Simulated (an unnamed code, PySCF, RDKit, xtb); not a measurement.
**GaH5SeO3: which of the isomers drawn lies lowest?**

Which of a sample of isomers of GaH5SeO3 is the most stable in the gas at 298.15 K, and what are its properties? The sample is small against all isomers, and the most stable one of this formula need not be in it. One structure proposed beforehand is put among the starts (marked given), to see whether the search confirms or beats it.

Plan: many cheap relaxations first (GFN2-xTB), then density-functional screening, relaxation at PBE0-D4/def2-SVP, vibrations (at GFN2-xTB) and a final energy. The numbers are computed, not measured.

1 further run of the same task is left out (set aside as unsound or not needed).

**1. Possible bonding patterns**

Isomers were drawn by moving bonds and hydrogen atoms under normal valences; this is a sample, not all of them. O–O, O–halogen and N–halogen bonds and N–N–N chains are not drawn. That gives 6 candidates.

```csv
label,SMILES,spin
c090,[OH][GaH-]([OH])[O][SeH2+],singlet
c135,O[SeH+][GaH-]([OH])[OH],singlet
c268,[OH][Ga-]([OH])([OH])[SeH2+],singlet
c829,O[Se+](O)[O][GaH3-],singlet
c866,[OH][GaH2-][Se+](O)O,singlet
c953,[OH][GaH2-][O][SeH+]O,singlet
```

Candidates are built by distance geometry, with a force field where one applies, in up to four conformers (letters a to d).

**2. First filter: tight binding**

All 19 starts are relaxed the same way. One of them, c090a (drawn by moving bonds, embedded by distance geometry and UFF), in full:

File start.xyz:

```xyz
10
c090a
Ga     0.078877    -0.562022    -0.132674
O      1.214334    -1.310398    -1.363679
O      0.382092    -1.364001     1.505808
O      0.378228     1.238038    -0.010340
Se    -0.964040     1.909790     0.963300
H      0.843373    -2.261223    -1.514474
H     -1.445334    -0.838691    -0.568565
H     -0.481081    -1.339631     1.923182
H     -1.008678     3.205808     0.152551
H     -0.035553     2.495398     1.992977
```

The run is started by

```
$ xtb start.xyz --gfn 2 --opt
```

The log of the run, cut to the lines that bear on the results:

```text
* xtb version 6.7.1
[...]
          :  # basis functions                  37          :
[...]
          :  # electrons                        32          :
[...]
          :  Hamiltonian                  GFN2-xTB          :
[...]
          :  net charge                          0          :
          :  unpaired electrons                  0          :
[...]
   *** convergence criteria satisfied after 13 iterations ***
[...]
   *** GEOMETRY OPTIMIZATION CONVERGED AFTER 52 ITERATIONS ***
[...]
   *** convergence criteria satisfied after 3 iterations ***
[...]
         ::                     SUMMARY                     ::
         :::::::::::::::::::::::::::::::::::::::::::::::::::::
         :: total energy             -19.175624349677 Eh    ::
         :: gradient norm              0.000637532555 Eh/a0 ::
         :: HOMO-LUMO gap              4.884298725390 eV    ::
         ::.................................................::
         :: SCC energy               -19.241248102713 Eh    ::
         :: -> isotropic ES            0.117470386890 Eh    ::
         :: -> anisotropic ES         -0.005742284524 Eh    ::
         :: -> anisotropic XC         -0.001025858406 Eh    ::
         :: -> dispersion             -0.006495036028 Eh    ::
         :: repulsion energy           0.065623753036 Eh    ::
         :: add. restraining           0.000000000000 Eh    ::
         :: total charge              -0.000000000000 e     ::
         :::::::::::::::::::::::::::::::::::::::::::::::::::::
[...]
        16        2.0000           -0.4273658             -11.6292 (HOMO)
        17                         -0.2478711              -6.7449 (LUMO)
[...]
     #   Z          covCN         q      C6AA      α(0)
     1  31          3.515     0.148   214.972    32.880
     2   8          1.564    -0.455    21.997     6.328
     3   8          1.852    -0.473    22.275     6.374
     4   8          1.533    -0.352    20.036     6.038
     5  34          3.396     0.274   226.779    26.240
     6   1          0.807     0.315     0.676     1.291
     7   1          0.915     0.014     2.824     2.629
     8   1          0.806     0.301     0.718     1.331
     9   1          0.913     0.086     1.916     2.165
    10   1          0.922     0.141     1.456     1.887
[...]
     #   Z sym  total        # sym  WBO       # sym  WBO       # sym  WBO
 ---------------------------------------------------------------------------
     1  31      3.551 --     2      1.252     3      0.921     7      0.791
                             4      0.492
     2   8      2.264 --     1      1.252     6      0.860
     3   8      2.260 --     1      0.921     8      0.874     5      0.316
     4   8      2.265 --     5      1.594     1      0.492
     5  34      3.795 --     4      1.594     9      0.921    10      0.919
                             3      0.316
     6   1      0.900 --     2      0.860
     7   1      1.000 --     1      0.791
     8   1      0.910 --     3      0.874
     9   1      0.993 --     5      0.921
    10   1      0.980 --     5      0.919
 ---------------------------------------------------------------------------
[...]
molecular dipole:
                 x           y           z       tot (Debye)
 q only:        0.228       0.944       0.852
   full:        0.249       0.697       0.744       2.667
molecular quadrupole (traceless):
[...]
          | TOTAL ENERGY              -19.175624349677 Eh   |
          | GRADIENT NORM               0.000637532555 Eh/α |
          | HOMO-LUMO GAP               4.884298725390 eV   |
           -------------------------------------------------
[...]
```

**3. Distinct minima at GFN2-xTB**

19 of the 19 relaxations converged; the search merged 4 into others by its test of bonds and energy. 15 distinct structures remain:

```csv
label,start,SMILES after,spin,energy (kcal/mol),note
c268b,drawn,[OH][Ga]([OH])([OH])[SeH2] ‡,singlet,0.0,
c268a,given,[OH][Ga]([OH])([OH])[SeH2] ‡,singlet,0.1,
c135d,drawn,[OH][SeH][GaH]([OH])[OH] ‡,singlet,17.8,
c135c,drawn,[OH][SeH][GaH]([OH])[OH] ‡,singlet,20.3,
c135a,drawn,[OH][SeH][GaH]([OH])[OH] ‡,singlet,23.1,
c090a,drawn,[OH][GaH]([OH])[O][SeH2] ‡,singlet,27.2,
c090b,drawn,[OH][GaH]([OH])[O][SeH2] ‡,singlet,27.7,
c090c,drawn,[OH][GaH]([OH])[O][SeH2] ‡,singlet,30.5,
c866a,drawn,[OH][GaH2][OH][Se][OH] ‡,singlet,39.3,bonds changed
c866b,drawn,[OH][GaH2][Se]([OH])[OH] ‡,singlet,41.1,
c866c,drawn,[OH][GaH2][Se]([OH])[OH] ‡,singlet,43.0,
c953a,drawn,[OH][GaH2][O][SeH][OH] ‡,singlet,43.9,
c953b,drawn,[OH][GaH2]1[O][SeH]1[OH] ‡,singlet,50.4,bonds changed
c829a,drawn,[OH][Se]1([OH])[O][GaH3]1 ‡,singlet,71.4,bonds changed
c829c,drawn,[OH][Se]([OH])[O][GaH3] ‡,singlet,72.2,
```

‡ marks the bonded skeleton alone, with all bonds drawn single: no Lewis structure was assigned that passes a check against the bond lengths.

**4. Single points on the low minima**

A choice of the minima (the low ones first, few conformers of a pattern, up to a cap) and the lowest that fell apart get a single point at r2SCAN-D4/def2-SVP on the tight-binding geometry, and one at HF/STO-3G for comparison. Some singlets are also tried as triplets at the same geometry (label ending in t). Within 30 kcal/mol but not screened, among others: c135a. The first, c268a:

File input.yaml:

```yaml
crystal:
  periodic: [false, false, false]
  atoms:
    - {symbol: Ga, position_ang: [-0.062136, -0.522912, -0.235189]}
    - {symbol: O, position_ang: [-1.305607, 0.355465, -1.103412]}
    - {symbol: O, position_ang: [1.108134, -1.366687, -1.227403]}
    - {symbol: O, position_ang: [-0.358734, -0.998820, 1.435196]}
    - {symbol: Se, position_ang: [0.914400, 1.645618, 0.930625]}
    - {symbol: H, position_ang: [-1.431141, 0.164805, -2.029362]}
    - {symbol: H, position_ang: [1.795711, -1.895046, -0.829872]}
    - {symbol: H, position_ang: [-0.789175, -1.793891, 1.735123]}
    - {symbol: H, position_ang: [-0.426857, 1.743145, 1.437481]}
    - {symbol: H, position_ang: [0.638405, 2.617223, -0.110387]}
basis:
  gaussian:
    orbitals: def2-SVP
magnetization:
  spin_polarized: false
  initial_magnetization: 0
hamiltonian:
  xc: r2scan
  dispersion: d4
scf:
  lower_state_search: "off"
output: {orbitals: {seedname: orbitals}}
```

The run is started by

```
$ dft run input.yaml --threads 2 --pin off --max-ram 6090MiB --events-out events.jsonl --progress --plain --runs-dir runs
```

The log of the run, cut to the lines that bear on the results:

```text
Warning: RAYON_NUM_THREADS=2 ignored (pool sized by the plan → 2); use --threads N
Functional definition: r2SCAN
  name "r2SCAN"
[...]
1420 factors; their error is unknown
[...]
mean field -123929.59236011 eV, -4554.3285167391 hartree, gradient 3.0e-6 eV, S^2 0.000000; 0 other end points of the search recorded, 0 dependent functions left out
reference -123929.59237247 eV, -4554.3285171935 hartree; 47, 47 occupied and 84, 84 virtual orbitals, 1420 factors
Total energy: -123929.65108736 eV, -4554.3306749259 hartree
Checks for a lower state left out: stability, starts, cluster_reference, orbital_swaps, neighbouring_geometries, increment
```

Wall time 3.9 s (2 threads of Arm Neoverse V1, shared host); peak memory 0.18 GiB.

Relative energies in kcal/mol, each column from its lowest structure that stays in one piece:

```csv
label,SMILES,spin,GFN2-xTB,HF/STO-3G,r2SCAN-D4/def2-SVP
c268b,[OH][Ga]([OH])([OH])[SeH2] ‡,singlet,0.0,0.0,0.0
c268a,[OH][Ga]([OH])([OH])[SeH2] ‡,singlet,0.1,6.5,1.7
c135d,[OH][SeH][GaH]([OH])[OH] ‡,singlet,17.8,34.6,37.6
c135c,[OH][SeH][GaH]([OH])[OH] ‡,singlet,20.3,47.8,46.7
c090a,[OH][GaH]([OH])[O][SeH2] ‡,singlet,27.2,97.9,57.7
c090b,[OH][GaH]([OH])[O][SeH2] ‡,singlet,27.7,101.6,58.9
c268bt,[OH][Ga]([OH])([OH])[SeH2] ‡,triplet,–,–,126.4
c135dt,[OH][SeH][GaH]([OH])[OH] ‡,triplet,–,–,132.8
```

‡ marks the bonded skeleton alone, with all bonds drawn single: no Lewis structure was assigned that passes a check against the bond lengths.

Measured from c268b, GFN2-xTB misplaces c090b by 31 kcal/mol against r2SCAN-D4/def2-SVP, so minima dropped on its energies alone could hide the lowest isomer.

**5. Refinement at PBE0-D4/def2-SVP**

3 candidates are relaxed at PBE0-D4/def2-SVP (chosen among the lowest in one piece). The first, c268a:

input.yaml: that of step 4 with these lines changed.

```diff
@@ -16,7 +16,4 @@
     orbitals: def2-SVP
-magnetization:
-  spin_polarized: false
-  initial_magnetization: 0
 hamiltonian:
-  xc: r2scan
+  xc: pbe0
   dispersion: d4
@@ -24,2 +21,3 @@
   lower_state_search: "off"
-output: {orbitals: {seedname: orbitals}}
+relax:
+  f_tol: 0.006
```

The run is started by

```
$ dft run input.yaml --threads 2 --pin off --max-ram 6090MiB --events-out events.jsonl --progress --plain --runs-dir runs
```

The log of the run, cut to the lines that bear on the results:

```text
Warning: RAYON_NUM_THREADS=2 ignored (pool sized by the plan → 2); use --threads N
[...]
Functional definition: PBE0
  name "PBE0"
[...]
1358 factors; integrals over basis functions are off by at most 2.6e-4 eV
[...]
mean field -123911.71966292 eV, -4553.6717072320 hartree, gradient 8.8e-6 eV, S^2 0.000000; 0 other end points of the search recorded, 0 dependent functions left out
[...]
reference -123911.71969310 eV, -4553.6717083413 hartree; 47, 47 occupied and 84, 84 virtual orbitals, 1358 factors
relax step   1: F+E_penalty+E_count = -123911.92992366 eV  Δ(F+E_penalty+E_count) = +0.000e0 eV  max|allowed force component| = 1.106e0 eV/Å  Δτ_max = 0.0000 Å  (14 SCF iters, accepted)
[...]
relax step  12: F+E_penalty+E_count = -123912.13255051 eV  Δ(F+E_penalty+E_count) = -2.167e-4 eV  max|allowed force component| = 1.193e-2 eV/Å  Δτ_max = 0.0123 Å  (21 SCF iters, accepted)
[...]
Atom 1 at    -1.571708     0.125168    -0.785549 Å, force     0.002601    -0.000045    -0.001333 eV/Å
Atom 2 at     1.309163    -0.878484    -1.200826 Å, force    -0.000008    -0.002736     0.003140 eV/Å
Atom 3 at    -0.248841    -1.643831     1.361572 Å, force     0.000832    -0.001677     0.000004 eV/Å
Atom 4 at     0.826382     1.677605     1.067590 Å, force    -0.004425     0.004013    -0.002870 eV/Å
Atom 5 at    -1.528420     0.201029    -1.744257 Å, force    -0.000543    -0.000035     0.003726 eV/Å
Atom 6 at     1.864786    -1.610891    -0.915254 Å, force    -0.001043     0.003036    -0.002447 eV/Å
Atom 7 at    -1.170102    -1.781772     1.603736 Å, force     0.000558    -0.000340     0.000200 eV/Å
Atom 8 at    -0.523883     2.251669     0.957674 Å, force     0.004527    -0.001107    -0.003610 eV/Å
Atom 9 at     1.212333     2.232685    -0.238598 Å, force     0.000086    -0.002228     0.005232 eV/Å
Dipole moment:     0.048684     0.477327     0.035508 e Å
Checks for a lower state left out: stability, starts, cluster_reference, orbital_swaps, neighbouring_geometries, increment
```

Run time: 3.1 min. Hardware: 2 threads of Arm Neoverse V1, shared host; peak memory 0.32 GiB.

Energy change by step (eV): 0.0000, -0.0881, -0.1203, -0.1555, -0.1642, -0.1850, -0.1928, -0.1850, -0.1966, -0.2024, -0.2024, -0.2026, -0.2027, -0.2028, -0.2029, -0.2030, -0.2030, -0.2031, -0.2032, -0.2033, -0.2034, -0.2035, -0.2035, -0.2036, -0.2036, -0.2037, -0.2037, -0.2038, -0.2038, -0.2038.

After the run. Bond lengths: Ga1–O2 1.798 Å, Ga1–O3 1.794 Å, Ga1–O4 1.792 Å, Ga1–Se5 2.739 Å, O2–H6 0.963 Å, O3–H7 0.963 Å, O4–H8 0.962 Å, Se5–H9 1.471 Å, Se5–H10 1.471 Å. Some angles: O2–Ga1–O3 118.0°, O2–Ga1–O4 118.2°, O2–Ga1–Se5 95.0°, O3–Ga1–O4 119.3°, O3–Ga1–Se5 97.0°, O4–Ga1–Se5 99.1°, Ga1–O2–H6 111.9°, Ga1–O3–H7 112.1°, Ga1–O4–H8 111.9°, Ga1–Se5–H9 89.4°.

**6. After refinement**

```csv
label,spin,r2SCAN-D4/def2-SVP (kcal/mol),"PBE0-D4/def2-SVP, relaxed (kcal/mol)",time
c268b,singlet,0.0,0.0,2.1 min
c268a,singlet,1.7,0.2,3.1 min
c135d,singlet,37.6,31.0,2.2 min
```

c268b: Bond lengths: Ga1–O2 1.803 Å, Ga1–O3 1.790 Å, Ga1–O4 1.796 Å, Ga1–Se5 2.749 Å, O2–H6 0.963 Å, O3–H7 0.962 Å, O4–H8 0.963 Å, Se5–H9 1.472 Å, Se5–H10 1.471 Å. Some angles: O2–Ga1–O3 120.4°, O2–Ga1–O4 116.9°, O2–Ga1–Se5 90.9°, O3–Ga1–O4 118.0°, O3–Ga1–Se5 104.6°, O4–Ga1–Se5 96.0°, Ga1–O2–H6 111.6°, Ga1–O3–H7 112.5°, Ga1–O4–H8 112.2°, Ga1–Se5–H9 82.4°.

c268a: Bond lengths: Ga1–O2 1.798 Å, Ga1–O3 1.794 Å, Ga1–O4 1.792 Å, Ga1–Se5 2.739 Å, O2–H6 0.963 Å, O3–H7 0.963 Å, O4–H8 0.962 Å, Se5–H9 1.471 Å, Se5–H10 1.471 Å. Some angles: O2–Ga1–O3 118.0°, O2–Ga1–O4 118.2°, O2–Ga1–Se5 95.0°, O3–Ga1–O4 119.3°, O3–Ga1–Se5 97.0°, O4–Ga1–Se5 99.1°, Ga1–O2–H6 111.9°, Ga1–O3–H7 112.1°, Ga1–O4–H8 111.9°, Ga1–Se5–H9 89.4°.

c135d: Bond lengths: Ga1–O3 1.851 Å, Ga1–O4 1.804 Å, Ga1–Se5 2.628 Å, O2–Se5 1.769 Å, O2–H6 1.010 Å, Se5–H7 1.485 Å, Ga1–H8 1.563 Å, O3–H9 0.963 Å, O4–H10 0.962 Å. Some angles: O3–Ga1–O4 111.7°, O3–Ga1–Se5 86.3°, O4–Ga1–Se5 91.6°, Ga1–Se5–O2 92.1°, Ga1–O3–H9 114.6°, O3–Ga1–H8 117.7°, O4–Ga1–H8 124.7°, Se5–Ga1–H8 114.3°, Ga1–O4–H10 115.0°, Ga1–Se5–H7 86.1°.

**7. Are they minima? Harmonic frequencies**

The lowest few go on as finalists. In this search the thermal terms come from GFN2-xTB at its own nearest minimum. The first, c268a:

File start.xyz:

```xyz
10
c268a
Ga    -0.086710    -0.624279    -0.103289
O     -1.571708     0.125168    -0.785549
O      1.309163    -0.878484    -1.200826
O     -0.248841    -1.643831     1.361572
Se     0.826382     1.677605     1.067590
H     -1.528420     0.201029    -1.744257
H      1.864786    -1.610891    -0.915254
H     -1.170102    -1.781772     1.603736
H     -0.523883     2.251669     0.957674
H      1.212333     2.232685    -0.238598
```

The run is started by

```
$ xtb start.xyz --gfn 2 --ohess tight
```

The log of the run, cut to the lines that bear on the results:

```text
* xtb version 6.7.1
[...]
          :  # basis functions                  37          :
[...]
          :  # electrons                        32          :
[...]
          :  Hamiltonian                  GFN2-xTB          :
[...]
          :  net charge                          0          :
          :  unpaired electrons                  0          :
[...]
   *** convergence criteria satisfied after 11 iterations ***
[...]
   *** GEOMETRY OPTIMIZATION CONVERGED AFTER 17 ITERATIONS ***
[...]
   *** convergence criteria satisfied after 3 iterations ***
[...]
         ::                     SUMMARY                     ::
         :::::::::::::::::::::::::::::::::::::::::::::::::::::
         :: total energy             -19.218940932054 Eh    ::
         :: gradient norm              0.000275189241 Eh/a0 ::
         :: HOMO-LUMO gap              4.416684664572 eV    ::
         ::.................................................::
         :: SCC energy               -19.298852443734 Eh    ::
         :: -> isotropic ES            0.117731607300 Eh    ::
         :: -> anisotropic ES         -0.007420853490 Eh    ::
         :: -> anisotropic XC         -0.001426202528 Eh    ::
         :: -> dispersion             -0.006067439428 Eh    ::
         :: repulsion energy           0.079911511680 Eh    ::
         :: add. restraining           0.000000000000 Eh    ::
         :: total charge              -0.000000000000 e     ::
         :::::::::::::::::::::::::::::::::::::::::::::::::::::
[...]
        16        2.0000           -0.4172788             -11.3547 (HOMO)
        17                         -0.2549686              -6.9380 (LUMO)
[...]
molecular dipole:
                 x           y           z       tot (Debye)
 q only:        0.057       1.423       0.339
   full:       -0.197       0.759       0.057       1.999
molecular quadrupole (traceless):
[...]
          | TOTAL ENERGY              -19.218940932055 Eh   |
          | TOTAL ENTHALPY            -19.157257141078 Eh   |
          | TOTAL FREE ENERGY         -19.206488482500 Eh   |
          | GRADIENT NORM               0.000275231309 Eh/α |
[...]
```

**8. Zero-point energy and free-energy terms**

As xtb prints them, at 298.15 K, with its own treatment of low modes:

```csv
label,SMILES,spin,lowest mode (cm⁻¹),zero-point (kcal/mol),G − E (kcal/mol)
c268b,[OH][Ga]([OH])([OH])[SeH2] ‡,singlet,45,31.2,7.8
c268a,[OH][Ga]([OH])([OH])[SeH2] ‡,singlet,48,31.2,7.8
c135d,[OH][SeH][GaH]([OH])[OH] ‡,singlet,44,31.6,9.2
```

‡ marks the bonded skeleton alone, with all bonds drawn single: no Lewis structure was assigned that passes a check against the bond lengths.

**9. Last filter: a higher level**

Each finalist gets a single point at CCSD(T)/def2-SVP + MP2/def2-TZVPP - MP2/def2-SVP.

c268b, CCSD(T)/def2-SVP:

File input.yaml:

```yaml
crystal:
  periodic: [false, false, false]
  atoms:
    - {symbol: Ga, position_ang: [-0.821793, -0.210556, 0.355686]}
    - {symbol: O, position_ang: [-1.632961, -0.660760, -1.190245]}
    - {symbol: O, position_ang: [0.756446, 0.632724, 0.336535]}
    - {symbol: O, position_ang: [-1.242336, -1.180898, 1.806699]}
    - {symbol: Se, position_ang: [-2.667156, 1.778627, 0.797544]}
    - {symbol: H, position_ang: [-1.931140, -1.576322, -1.180799]}
    - {symbol: H, position_ang: [1.040721, 0.860305, -0.554143]}
    - {symbol: H, position_ang: [-0.538457, -1.178299, 2.463368]}
    - {symbol: H, position_ang: [-3.341803, 1.138276, -0.343017]}
    - {symbol: H, position_ang: [-3.282294, 0.843490, 1.752236]}
basis:
  gaussian:
    orbitals: def2-SVP
correlation:
  method: ccsd_t
  frozen_orbitals: {H: 0, O: 1, Ga: 9, Se: 9}
```

The run is started by

```
$ dft run input.yaml --threads 2 --pin off --max-ram 6090MiB --events-out events.jsonl --progress --plain --runs-dir runs
```

The log of the run, cut to the lines that bear on the results:

```text
Warning: RAYON_NUM_THREADS=2 ignored (pool sized by the plan → 2); use --threads N
Functional definition: HF
  name "HF"
[...]
1273 factors; integrals over basis functions are off by at most 8.8e-4 eV
[...]
mean field -123810.57838889 eV, -4549.9548339674 hartree, gradient 4.0e-6 eV, S^2 0.000000; 0 other end points of the search recorded, 0 dependent functions left out
21 core orbitals not correlated: weight in the atoms' cores, before any rotation towards them, 1.000 or more for the frozen orbitals, at most 0.000 for the correlated occupied ones
reference -123810.57838889 eV, -4549.9548339674 hartree; 26, 26 occupied and 84, 84 virtual orbitals, 1273 factors
second order -28.18437486 eV of doubles, -0.00000000 eV of singles
cycle   1  -27.61326392 eV  change    5.7e-1 eV  update   1.3e-1
[...]
cycle   9  -28.49282255 eV  change   -1.7e-5 eV  update   2.4e-5
perturbative correction -0.70020875 eV, -0.0257321971 hartree
Total energy: -123839.77142019 eV, -4551.0276580799 hartree
```

Run time: 47 s. Hardware: 2 threads of Arm Neoverse V1, shared host; peak memory 0.86 GiB.

**10. c268b at MP2/def2-TZVPP**

input.yaml: that of step 9 with these lines changed.

```diff
@@ -15,5 +15,5 @@
   gaussian:
-    orbitals: def2-SVP
+    orbitals: def2-TZVPP
 correlation:
-  method: ccsd_t
+  method: mp2
   frozen_orbitals: {H: 0, O: 1, Ga: 9, Se: 9}
```

The run is started by

```
$ dft run input.yaml --threads 2 --pin off --max-ram 6090MiB --events-out events.jsonl --progress --plain --runs-dir runs
```

The log of the run:

```text
Warning: RAYON_NUM_THREADS=2 ignored (pool sized by the plan → 2); use --threads N
[... 2 set-up lines as earlier in the session ...]
  exchange = exact_x
  correlation = 0
1635 factors; integrals over basis functions are off by at most 1.0e-3 eV
mean field evaluation 1: about -123825.6774 eV, gradient 6.4e1 eV
mean field evaluation 2: about -123825.8743 eV, gradient 6.4e1 eV
mean field evaluation 4: about -123833.3641 eV, gradient 3.9e0 eV
mean field evaluation 8: about -123833.4475 eV, gradient 5.9e-1 eV
mean field -123833.44860534 eV, -4550.7952989201 hartree, gradient 2.6e-6 eV, S^2 0.000000; 0 other end points of the search recorded, 0 dependent functions left out
21 core orbitals not correlated: weight in the atoms' cores, before any rotation towards them, 1.000 or more for the frozen orbitals, at most 0.000 for the correlated occupied ones
reference -123833.44860534 eV, -4550.7952989201 hartree; 26, 26 occupied and 212, 212 virtual orbitals, 1635 factors
second order -34.11465533 eV of doubles, -0.00000000 eV of singles
Total energy: -123867.56326067 eV, -4552.0489893797 hartree
```

It took 11 s on 2 threads of Arm Neoverse V1, shared host; peak memory 0.74 GiB.

(Continued in part 2 of 2.)
